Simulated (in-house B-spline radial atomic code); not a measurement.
# Ho³⁶⁺: excited configurations in jj coupling

Wanted: excitation energies of Ho³⁶⁺ as differences of total energies (ΔSCF).

The numbers are computed with in-house B-spline radial atomic code version 1 (Dirac-Hartree-Fock, average of configuration, Fermi nucleus, basis-set limit), except any that are marked as measured or tabulated.

### 1 The atom as given

| Property | Result |
| --- | --- |
| element | holmium (Z = 67) |
| charge | +36 |
| electrons | 31 |
| configuration | 1s2 2s2 2p6 3s2 3p6 3d10 4s2 4p-1 |
| Hamiltonian | Dirac-Coulomb |
| nucleus | Fermi, rms radius 5.202 fm |

In configurations, a minus sign after the shell means j = l − 1/2 and a plus sign j = l + 1/2; the count of electrons follows.

Settings, as recorded:

```ini
Z = 67
electrons = 31.0
configuration = 1s2 2s2 2p6 3s2 3p6 3d10 4s2 4p-1
hamiltonian = dirac
method = hf
spin_polarised = False
nucleus = fermi
rms_radius = 5.2022
mass_number = 165
atomic_mass = 164.930329116
speed_of_light = 137.035999084
```

The reference is known from an earlier run: -11862.841835 hartree in all. Up to eight levels, counted from the top:

| orbital | occupation | energy (eV) | <r> (bohr) |
| --- | --- | --- | --- |
| 2p3/2 | 4 | -9654.75 | 0.07995 |
| 3s1/2 | 2 | -3607.42 | 0.2251 |
| 3p1/2 | 2 | -3402.34 | 0.2150 |
| 3p3/2 | 4 | -3210.26 | 0.2275 |
| 3d3/2 | 4 | -2871.75 | 0.2002 |
| 3d5/2 | 6 | -2829.75 | 0.2041 |
| 4s1/2 | 2 | -1675.06 | 0.4581 |
| 4p1/2 | 1 | -1599.66 | 0.4559 |

### 2 1s2 2s2 2p6 3s2 3p6 3d10 4s2 7g-1

The settings differ from step 1 so:

```diff
@@ -2,3 +2,3 @@
 electrons = 31.0
-configuration = 1s2 2s2 2p6 3s2 3p6 3d10 4s2 4p-1
+configuration = 1s2 2s2 2p6 3s2 3p6 3d10 4s2 7g-1
 hamiltonian = dirac
```

Results of the run (chosen fields of its result record, rounded):

```text
status: converged
iterations: 8
energy [hartree]: {"total": -11818.189429, "kinetic": 13067.0193319, "nuclear": -27258.1808875, "coulomb": 2583.24803761, "exact_exchange": -210.275911036}
breit [hartree]: {"gaunt": 13.07618, "retardation": -1.344487, "frequency_dependence": -0.193931}
qed [hartree]: {"self_energy": 9.630909, "uehling": -1.628081, "wichmann_kroll": 0.05537135}
recoil [hartree]: 0.02604768
total_with_corrections [hartree]: -11798.5674191
orbitals [hartree, bohr; first row names the columns]:
  - ["name", "occ", "eps", "<r>"]
  - ["1s1/2", 2.0, -2114.704, 0.020733]
  - ["2s1/2", 2.0, -405.77859, 0.087277]
  - ["2p1/2", 2.0, -388.37075, 0.072836]
  - ["2p3/2", 4.0, -356.67228, 0.079922]
  - ["3s1/2", 2.0, -134.12707, 0.22478]
  - ["3p1/2", 2.0, -126.53945, 0.21484]
  - ["3p3/2", 4.0, -119.53997, 0.22712]
  - ["3d3/2", 4.0, -107.12859, 0.19981]
  - ["3d5/2", 6.0, -105.59925, 0.20367]
  - ["4s1/2", 2.0, -62.548394, 0.45603]
  - ["7g7/2", 1.0, -14.121942, 1.6906]
sum_r [bohr^k]: {"-1": 406.8544, "1": 7.093031, "2": 4.70517}
energy_minus_base [hartree]: 44.6524062
energy_minus_base_with_corrections [hartree]: 44.5861559
```

Wall time 1.4 s (1 thread, shared host).

energy_minus_base is the energy less that of the reference run.

### 3 1s2 2s2 2p6 3s2 3p6 3d10 4s2 5f+1

The settings differ from step 2 so:

```diff
@@ -2,3 +2,3 @@
 electrons = 31.0
-configuration = 1s2 2s2 2p6 3s2 3p6 3d10 4s2 7g-1
+configuration = 1s2 2s2 2p6 3s2 3p6 3d10 4s2 5f+1
 hamiltonian = dirac
```

Result record:

```text
status: converged
iterations: 8
energy [hartree]: {"total": -11832.9859568, "kinetic": 13081.6928665, "nuclear": -27310.3614479, "coulomb": 2606.23830072, "exact_exchange": -210.555676043}
breit [hartree]: {"gaunt": 13.07861, "retardation": -1.345709, "frequency_dependence": -0.1939026}
qed [hartree]: {"self_energy": 9.630368, "uehling": -1.627993, "wichmann_kroll": 0.05536838}
recoil [hartree]: 0.02605522
total_with_corrections [hartree]: -11813.3631558
orbitals [hartree, bohr; first row names the columns]:
  - ["name", "occ", "eps", "<r>"]
  - ["1s1/2", 2.0, -2113.9199, 0.020733]
  - ["2s1/2", 2.0, -404.98355, 0.087277]
  - ["2p1/2", 2.0, -387.57737, 0.072835]
  - ["2p3/2", 4.0, -355.87861, 0.079922]
  - ["3s1/2", 2.0, -133.37644, 0.22487]
  - ["3p1/2", 2.0, -125.7776, 0.21493]
  - ["3p3/2", 4.0, -118.79775, 0.22724]
  - ["3d3/2", 4.0, -106.35627, 0.19992]
  - ["3d5/2", 6.0, -104.85129, 0.20381]
  - ["4s1/2", 2.0, -61.937592, 0.45676]
  - ["5f7/2", 1.0, -28.920209, 0.79344]
sum_r [bohr^k]: {"-1": 407.6332, "1": 6.199456, "2": 2.188231}
energy_minus_base [hartree]: 29.8558784
energy_minus_base_with_corrections [hartree]: 29.7904192
```

Run time: 1.2 s. Hardware: 1 thread, shared host.

### 4 Configuration 1s2 2s2 2p6 3s2 3p6 3d10 4s1 4p+1 8p-1

The settings differ from step 3 so:

```diff
@@ -2,3 +2,3 @@
 electrons = 31.0
-configuration = 1s2 2s2 2p6 3s2 3p6 3d10 4s2 5f+1
+configuration = 1s2 2s2 2p6 3s2 3p6 3d10 4s1 4p+1 8p-1
 hamiltonian = dirac
```

Result record:

```text
status: converged
iterations: 8
energy [hartree]: {"total": -11811.4369968, "kinetic": 13055.0868792, "nuclear": -27233.1554566, "coulomb": 2575.08448097, "exact_exchange": -208.452900389}
breit [hartree]: {"gaunt": 13.08898, "retardation": -1.350238, "frequency_dependence": -0.1970315}
qed [hartree]: {"self_energy": 9.595918, "uehling": -1.621792, "wichmann_kroll": 0.05516365}
recoil [hartree]: 0.02594865
total_with_corrections [hartree]: -11791.8400454
orbitals [hartree, bohr; first row names the columns]:
  - ["name", "occ", "eps", "<r>"]
  - ["1s1/2", 2.0, -2114.8554, 0.020734]
  - ["2s1/2", 2.0, -405.93223, 0.087295]
  - ["2p1/2", 2.0, -388.5421, 0.072841]
  - ["2p3/2", 4.0, -356.87132, 0.079921]
  - ["3s1/2", 2.0, -134.29612, 0.22508]
  - ["3p1/2", 2.0, -126.7503, 0.21485]
  - ["3p3/2", 4.0, -119.78781, 0.22707]
  - ["3d3/2", 4.0, -107.34638, 0.19981]
  - ["3d5/2", 6.0, -105.82841, 0.20368]
  - ["4s1/2", 1.0, -62.970622, 0.45542]
  - ["4p3/2", 1.0, -57.769758, 0.47106]
  - ["8p1/2", 1.0, -12.320335, 2.2288]
sum_r [bohr^k]: {"-1": 406.4808, "1": 7.64612, "2": 7.029286}
energy_minus_base [hartree]: 51.4048384
energy_minus_base_with_corrections [hartree]: 51.3135296
```

Run time: 1.2 s. Hardware: 1 thread, shared host.

### 5 Run with 1s2 2s2 2p6 3s2 3p6 3d10 4s2 4d-1

The settings differ from step 4 so:

```diff
@@ -2,3 +2,3 @@
 electrons = 31.0
-configuration = 1s2 2s2 2p6 3s2 3p6 3d10 4s1 4p+1 8p-1
+configuration = 1s2 2s2 2p6 3s2 3p6 3d10 4s2 4d-1
 hamiltonian = dirac
```

Result record:

```text
status: converged
iterations: 8
energy [hartree]: {"total": -11855.7001686, "kinetic": 13105.2346557, "nuclear": -27382.6362834, "coulomb": 2632.76368537, "exact_exchange": -211.062226165}
breit [hartree]: {"gaunt": 13.10993, "retardation": -1.349887, "frequency_dependence": -0.1936898}
qed [hartree]: {"self_energy": 9.628178, "uehling": -1.627732, "wichmann_kroll": 0.05535958}
recoil [hartree]: 0.02605271
total_with_corrections [hartree]: -11836.0519611
orbitals [hartree, bohr; first row names the columns]:
  - ["name", "occ", "eps", "<r>"]
  - ["1s1/2", 2.0, -2112.8262, 0.020733]
  - ["2s1/2", 2.0, -403.96356, 0.087294]
  - ["2p1/2", 2.0, -386.56644, 0.072855]
  - ["2p3/2", 4.0, -354.83351, 0.07994]
  - ["3s1/2", 2.0, -132.57854, 0.22507]
  - ["3p1/2", 2.0, -124.98239, 0.21518]
  - ["3p3/2", 4.0, -117.99307, 0.22748]
  - ["3d3/2", 4.0, -105.57911, 0.20015]
  - ["3d5/2", 6.0, -103.99857, 0.20409]
  - ["4s1/2", 2.0, -61.452084, 0.45829]
  - ["4d3/2", 1.0, -51.646118, 0.46337]
sum_r [bohr^k]: {"-1": 408.7119, "1": 5.877034, "2": 1.721373}
energy_minus_base [hartree]: 7.14166663
energy_minus_base_with_corrections [hartree]: 7.10161393
```

Run time: 0.88 s. Hardware: 1 thread, shared host.

### 6 Run with 1s2 2s2 2p6 3s2 3p-1 3p+4 3d10 4s2 4p-1 6s1

The settings differ from step 5 so:

```diff
@@ -2,3 +2,3 @@
 electrons = 31.0
-configuration = 1s2 2s2 2p6 3s2 3p6 3d10 4s2 4d-1
+configuration = 1s2 2s2 2p6 3s2 3p-1 3p+4 3d10 4s2 4p-1 6s1
 hamiltonian = dirac
```

Result record:

```text
status: converged
iterations: 15
energy [hartree]: {"total": -11762.0036624, "kinetic": 13000.151088, "nuclear": -27098.1616533, "coulomb": 2538.90390571, "exact_exchange": -202.897002798}
breit [hartree]: {"gaunt": 12.91982, "retardation": -1.328548, "frequency_dependence": -0.194909}
qed [hartree]: {"self_energy": 9.640491, "uehling": -1.629364, "wichmann_kroll": 0.05540765}
recoil [hartree]: 0.02605921
total_with_corrections [hartree]: -11742.5147094
orbitals [hartree, bohr; first row names the columns]:
  - ["name", "occ", "eps", "<r>"]
  - ["1s1/2", 2.0, -2117.0069, 0.020731]
  - ["2s1/2", 2.0, -407.55599, 0.087221]
  - ["2p1/2", 2.0, -390.0788, 0.072879]
  - ["2p3/2", 4.0, -358.51114, 0.079865]
  - ["3s1/2", 2.0, -134.89213, 0.2241]
  - ["3p1/2", 1.0, -120.43839, 0.19988]
  - ["3p3/2", 4.0, -120.51045, 0.22616]
  - ["3d3/2", 4.0, -108.06506, 0.19864]
  - ["3d5/2", 6.0, -106.77455, 0.20251]
  - ["4s1/2", 2.0, -62.919356, 0.45323]
  - ["4p1/2", 1.0, -67.709863, 0.46402]
  - ["6s1/2", 1.0, -23.948218, 1.1634]
sum_r [bohr^k]: {"-1": 404.466, "1": 6.777343, "2": 3.138343}
energy_minus_base [hartree]: 100.838173
energy_minus_base_with_corrections [hartree]: 100.638866
```

Run time: 1.7 s. Hardware: 1 thread, shared host.

### 7 1s2 2s2 2p6 3s2 3p6 3d10 4s2 4p+1

The settings differ from step 6 so:

```diff
@@ -2,3 +2,3 @@
 electrons = 31.0
-configuration = 1s2 2s2 2p6 3s2 3p-1 3p+4 3d10 4s2 4p-1 6s1
+configuration = 1s2 2s2 2p6 3s2 3p6 3d10 4s2 4p+1
 hamiltonian = dirac
```

Result record:

```text
status: converged
iterations: 8
energy [hartree]: {"total": -11860.695148, "kinetic": 13110.5761188, "nuclear": -27391.3097303, "coulomb": 2631.42910144, "exact_exchange": -211.39063785}
breit [hartree]: {"gaunt": 13.12916, "retardation": -1.354766, "frequency_dependence": -0.1964821}
qed [hartree]: {"self_energy": 9.633375, "uehling": -1.627743, "wichmann_kroll": 0.05536104}
recoil [hartree]: 0.02608349
total_with_corrections [hartree]: -11841.0301598
orbitals [hartree, bohr; first row names the columns]:
  - ["name", "occ", "eps", "<r>"]
  - ["1s1/2", 2.0, -2112.7522, 0.020734]
  - ["2s1/2", 2.0, -404.02853, 0.087297]
  - ["2p1/2", 2.0, -386.57227, 0.072856]
  - ["2p3/2", 4.0, -354.92077, 0.079938]
  - ["3s1/2", 2.0, -132.64152, 0.22501]
  - ["3p1/2", 2.0, -125.02244, 0.21511]
  - ["3p3/2", 4.0, -118.08252, 0.22739]
  - ["3d3/2", 4.0, -105.58569, 0.20015]
  - ["3d5/2", 6.0, -104.07463, 0.20403]
  - ["4s1/2", 2.0, -61.590284, 0.45814]
  - ["4p3/2", 1.0, -56.638363, 0.47367]
sum_r [bohr^k]: {"-1": 408.8414, "1": 5.886056, "2": 1.728591}
energy_minus_base [hartree]: 2.14668724
energy_minus_base_with_corrections [hartree]: 2.12341523
```

Run time: 0.83 s. Hardware: 1 thread, shared host.

### 8 Energies above the reference

| net move | configuration | energy above the reference (eV) | with Breit, QED, recoil (eV) | largest <r> (bohr) |
| --- | --- | --- | --- | --- |
| 4p1/2 → 4p3/2 | 1s2 2s2 2p6 3s2 3p6 3d10 4s2 4p+1 | 58.414 | 57.781 | 0.474 |
| 4p1/2 → 4d3/2 | 1s2 2s2 2p6 3s2 3p6 3d10 4s2 4d-1 | 194.33 | 193.24 | 0.463 |
| 4p1/2 → 5f7/2 | 1s2 2s2 2p6 3s2 3p6 3d10 4s2 5f+1 | 812.42 | 810.64 | 0.793 |
| 4p1/2 → 7g7/2 | 1s2 2s2 2p6 3s2 3p6 3d10 4s2 7g-1 | 1215.05 | 1213.25 | 1.69 |
| 4p1/2, 4s → 4p3/2, 8p1/2 | 1s2 2s2 2p6 3s2 3p6 3d10 4s1 4p+1 8p-1 | 1398.80 | 1396.31 | 2.23 |
| 3p1/2 → 6s | 1s2 2s2 2p6 3s2 3p-1 3p+4 3d10 4s2 4p-1 6s1 | 2743.95 | 2738.52 | 1.16 |

What this shows: The lowest of them is 4p1/2 → 4p3/2 at 58.414 eV and the highest 3p1/2 → 6s at 2743.95 eV. Koopmans' estimate of the ionisation threshold is 1599.66 eV; 1 configuration exceeds it by over 2 % and could autoionise. Two partly filled shells share a symmetry and can mix in the average, which may lower the energy, for: 3p1/2 → 6s. These are averages over configurations, without correlation, not spectroscopic levels.
